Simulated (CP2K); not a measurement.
# PM3 run of C2H8O2Si (Si(OH)2Me2)

What is the vertical electron affinity of C2H8O2Si (Si(OH)2Me2) at PM3? 

The calculation is run with CP2K 2026.2.

## Step 1: The structure to begin with

C2H8O2Si has 13 atoms, charge 0, and is taken as a singlet. As SMILES, `C[Si](C)(O)O`. The shape is that of a GFN2-xTB optimisation. This is one conformer, not always the lowest.

Bond lengths: Si1–O2 1.639 Å, Si1–O4 1.639 Å, Si1–C6 1.895 Å, Si1–C10 1.895 Å, O2–H3 0.954 Å, O4–H5 0.954 Å, C6–H7 1.086 Å, C6–H8 1.085 Å, C6–H9 1.084 Å, C10–H11 1.084 Å, C10–H12 1.086 Å, C10–H13 1.085 Å. Some angles: O2–Si1–O4 111.1°, O2–Si1–C6 112.9°, O2–Si1–C10 103.1°, O4–Si1–C6 103.2°, O4–Si1–C10 112.8°, C6–Si1–C10 114.1°, Si1–O2–H3 121.0°, Si1–O4–H5 120.5°, Si1–C6–H7 111.2°, Si1–C6–H8 111.2°.

## Step 2: Energy and forces at PM3

molecule.xyz reads:

```xyz
13

Si     0.293500    -0.000330     0.204170
O      0.277730    -0.097520     1.840050
H      0.602470     0.619950     2.377920
O      1.826640     0.094110    -0.367180
H      2.443820    -0.616830    -0.214980
C     -0.508000     1.588690    -0.446710
H      0.070880     2.463230    -0.165580
H     -1.511800     1.712630    -0.052590
H     -0.576880     1.580970    -1.528530
C     -0.591950    -1.588780    -0.329870
H     -1.641960    -1.564960    -0.061030
H     -0.155260    -2.460200     0.148440
H     -0.529190    -1.730960    -1.404110
```

molecule.inp reads:

```
&GLOBAL
  PROJECT molecule
  RUN_TYPE ENERGY_FORCE
  PRINT_LEVEL MEDIUM
&END GLOBAL

&FORCE_EVAL
  METHOD QS
  &DFT
    CHARGE 0
    MULTIPLICITY 1
    ! Quickstep
    &QS
      METHOD PM3
      EPS_DEFAULT 1.0E-10
      &SE
        &COULOMB
          CUTOFF [angstrom] 50
          RC_RANGE [angstrom] 0
        &END COULOMB
        &EXCHANGE
          CUTOFF [angstrom] 50
          RC_RANGE [angstrom] 0
        &END EXCHANGE
      &END SE
    &END QS
    &POISSON
      PERIODIC NONE
      POISSON_SOLVER ANALYTIC
    &END POISSON
    &SCF
      SCF_GUESS ATOMIC
      EPS_SCF 1.0E-07
      MAX_SCF 100
      ADDED_MOS 8
      &DIAGONALIZATION
        ALGORITHM STANDARD
      &END DIAGONALIZATION
      &MIXING
        METHOD DIRECT_P_MIXING
        ALPHA 0.4
      &END MIXING
    &END SCF
    &PRINT
      &MOMENTS
        PERIODIC F
        REFERENCE COM
        MAX_MOMENT 1
      &END MOMENTS
      &MO ON
        ENERGIES T
        OCCUPATION_NUMBERS T
        NDIGITS 6
        &EACH
          QS_SCF 0
        &END EACH
        ADD_LAST NUMERIC
      &END MO
      &HIRSHFELD OFF
      &END HIRSHFELD
    &END PRINT
  &END DFT
  ! atoms, cell and kinds
  &SUBSYS
    &CELL
      ABC [angstrom] 16.1 16.9 15.9
      PERIODIC NONE
    &END CELL
    &TOPOLOGY
      COORD_FILE_NAME molecule.xyz
      COORD_FILE_FORMAT XYZ
      &CENTER_COORDINATES
      &END CENTER_COORDINATES
    &END TOPOLOGY
  &END SUBSYS
  &PRINT
    &FORCES ON
    &END FORCES
  &END PRINT
&END FORCE_EVAL
```

Command:

```bash
$ OMP_NUM_THREADS=1 cp2k.psmp -i molecule.inp -o molecule.out
```

The program printed:

```text
CP2K| version string:                                       CP2K version 2026.2
[...]
 GLOBAL| Method name                                                        CP2K
[...]
 GLOBAL| Run type                                                   ENERGY_FORCE
[...]
                             - Atoms:                                         13
[...]
                             - Spherical basis functions:                     28
[...]
 Number of electrons:                                                         32
[...]
     1 P_Mix/Diag. 0.40E+00    0.0     0.85084613       -29.7791525600 -2.98E+01
[...]
    19 DIIS/Diag.  0.34E-07    0.0     0.00000007       -37.6313666635 -1.78E-13
  *** SCF run converged in    19 steps ***
  Core-core repulsion energy [eV]:                           2324.06244219940891
  Core Hamiltonian energy [eV]:                             -1629.89466595812905
  Two-electron integral energy [eV]:                        -3436.33867913783115
  Electronic energy [eV]:                                   -3348.06400552704463
  Total energy [eV]:                                        -1024.00156332763572
  Atomic reference energy [eV]:                              1016.28054225889639
  Heat of formation [kcal/mol]:                              -178.05098977371048
[...]
 SE_DIPOLE| Moment [Debye]          0.06666158      -0.01796630       0.00919050
 SE_DIPOLE| Derivative [a.u.]       0.00000000       0.00000000       0.00000000
 ENERGY| Total FORCE_EVAL ( QS ) energy [hartree]            -37.631366663511798
 FORCES| Atomic forces [hartree/bohr]
 FORCES|   Atom     x               y               z               |f|
 FORCES|      1 -3.53093489E-02  2.68238423E-04 -2.44432445E-02   4.29452474E-02
 FORCES|      2  5.55828569E-03  5.72529187E-03  4.51338128E-02   4.58337710E-02
 FORCES|      3 -3.55607191E-03 -7.13366478E-03 -6.87758452E-03   1.05278673E-02
 FORCES|      4  4.42605309E-02 -5.99704054E-03 -9.57309658E-03   4.56793527E-02
 FORCES|      5 -7.19131165E-03  7.07519335E-03 -1.58095177E-03   1.02114021E-02
 FORCES|      6 -4.91739795E-04 -3.66906344E-03  1.94795619E-03   4.18310505E-03
 FORCES|      7  3.72068384E-03  4.32945568E-03  2.31854327E-03   6.16143796E-03
 FORCES|      8 -5.63974524E-03  2.04461665E-04  2.67487610E-03   6.24527766E-03
 FORCES|      9 -2.15397455E-04 -1.02952678E-03 -7.31225954E-03   7.38752062E-03
 FORCES|     10  1.64336279E-03  3.76663278E-03 -9.59674746E-04   4.22008760E-03
 FORCES|     11 -6.91327353E-03  1.16001437E-03  2.02463680E-03   7.29644697E-03
 FORCES|     12  3.31518671E-03 -4.35985620E-03  2.87187548E-03   6.18437368E-03
 FORCES|     13  8.18838618E-04 -3.40136411E-04 -6.22488907E-03   6.28772084E-03
[...]
```

It took 0.24 s on 1 thread of Arm Neoverse V2, shared host.

## Step 3: The doublet anion at the same level

molecule.xyz is that of step 2.

job.inp reads:

```
&GLOBAL
  PROJECT_NAME job
  RUN_TYPE ENERGY_FORCE
  PRINT_LEVEL MEDIUM
&END

&FORCE_EVAL
  METHOD QUICKSTEP
  &DFT
    CHARGE -1
    MULTIPLICITY 2
    LSD T
    # Quickstep
    &QS
      METHOD PM3
      EPS_DEFAULT 1.0E-10
      &SE
        &COULOMB
          CUTOFF [angstrom] 50
          RC_RANGE [angstrom] 0
        &END
        &EXCHANGE
          CUTOFF [angstrom] 50
          RC_RANGE [angstrom] 0
        &END
      &END
    &END
    &POISSON
      PERIODIC NONE
      POISSON_SOLVER ANALYTIC
    &END
    &SCF
      SCF_GUESS ATOMIC
      EPS_SCF 1.0E-07
      MAX_SCF 50
      &OT
        MINIMIZER CG
        PRECONDITIONER FULL_SINGLE_INVERSE
      &END
      &OUTER_SCF
        EPS_SCF 1.0E-07
        MAX_SCF 5
      &END
    &END
    &PRINT
      &MOMENTS
        PERIODIC F
        REFERENCE COM
        MAX_MOMENT 1
      &END
      &MO_CUBES
        NLUMO 5
        NHOMO -1
        WRITE_CUBE F
      &END
      &HIRSHFELD OFF
      &END
    &END
  &END
  # structure
  &SUBSYS
    &CELL
      ABC 16.1 16.9 15.9
      PERIODIC NONE
    &END
    &TOPOLOGY
      COORD_FILE_NAME molecule.xyz
      COORD_FILE_FORMAT XYZ
      &CENTER_COORDINATES
      &END
    &END
  &END
  # extra output
  &PRINT
    &FORCES ON
    &END
  &END
&END
```

Command:

```bash
$ OMP_NUM_THREADS=1 cp2k.psmp -i job.inp -o job.out
```

The program printed (excerpt; [...] marks lines left out):

```text
CP2K| version string:                                       CP2K version 2026.2
[...]
 GLOBAL| Method name                                                        CP2K
[...]
 GLOBAL| Run type                                                   ENERGY_FORCE
[...]
                             - Atoms:                                         13
[...]
                             - Spherical basis functions:                     28
[...]
 Number of electrons:                                                         17
[...]
     1 OT CG       0.80E-01    0.0     0.12754128       -31.5381126104 -3.15E+01
[...]
    50 OT CG       0.54E+00    0.0     0.00000009       -37.5929994456 -2.59E-12
  *** SCF run converged in    50 steps ***
  Core-core repulsion energy [eV]:                           2324.06244219940891
  Core Hamiltonian energy [eV]:                             -1645.71478666464373
  Two-electron integral energy [eV]:                        -3402.61038753704679
  Electronic energy [eV]:                                   -3347.01998043316689
  Total energy [eV]:                                        -1022.95753823375799
  Atomic reference energy [eV]:                              1016.28054225889639
  Heat of formation [kcal/mol]:                              -153.97519725111962
[...]
 SE_DIPOLE| Moment [Debye]         -1.83623192       0.02624803      -1.32334287
 SE_DIPOLE| Derivative [a.u.]       0.00000000       0.00000000       0.00000000
 *** WARNING in qs_scf_post_se.F:140 :: Printing of MO cube files not ***
 *** implemented for Semi-Empirical method.                           ***
 ENERGY| Total FORCE_EVAL ( QS ) energy [hartree]            -37.592999445611049
[...]
```

Run time: 1.8 s. Hardware: 1 thread of Arm Neoverse V2, shared host.

## Step 4: Results

At PM3:

| quantity | value |
| --- | --- |
| singlet C2H8O2Si: total energy | -37.63137 Eh |
| singlet C2H8O2Si: dipole moment | 0.07 D |
| singlet C2H8O2Si: HOMO energy | -9.89 eV |
| singlet C2H8O2Si: LUMO energy | 1.34 eV |
| singlet C2H8O2Si: HOMO–LUMO gap | 11.23 eV |
| singlet C2H8O2Si: heat of formation at this unrelaxed shape | -178.1 kcal/mol |
| singlet C2H8O2Si: largest force on an atom | 2.357 eV/Å |
| doublet anion: total energy | -37.59300 Eh |
| doublet anion: heat of formation at this unrelaxed shape | -154.0 kcal/mol |
| doublet anion: largest force on an atom | 4.145 eV/Å |
| vertical electron affinity (to the doublet anion) | -1.044 eV |

The anion lies 1.04 eV (24 kcal/mol) above the neutral: the electron isn't bound at this level. The largest force (singlet C2H8O2Si) is 2.36 eV/Å: the shape isn't a stationary point for this species at this level.
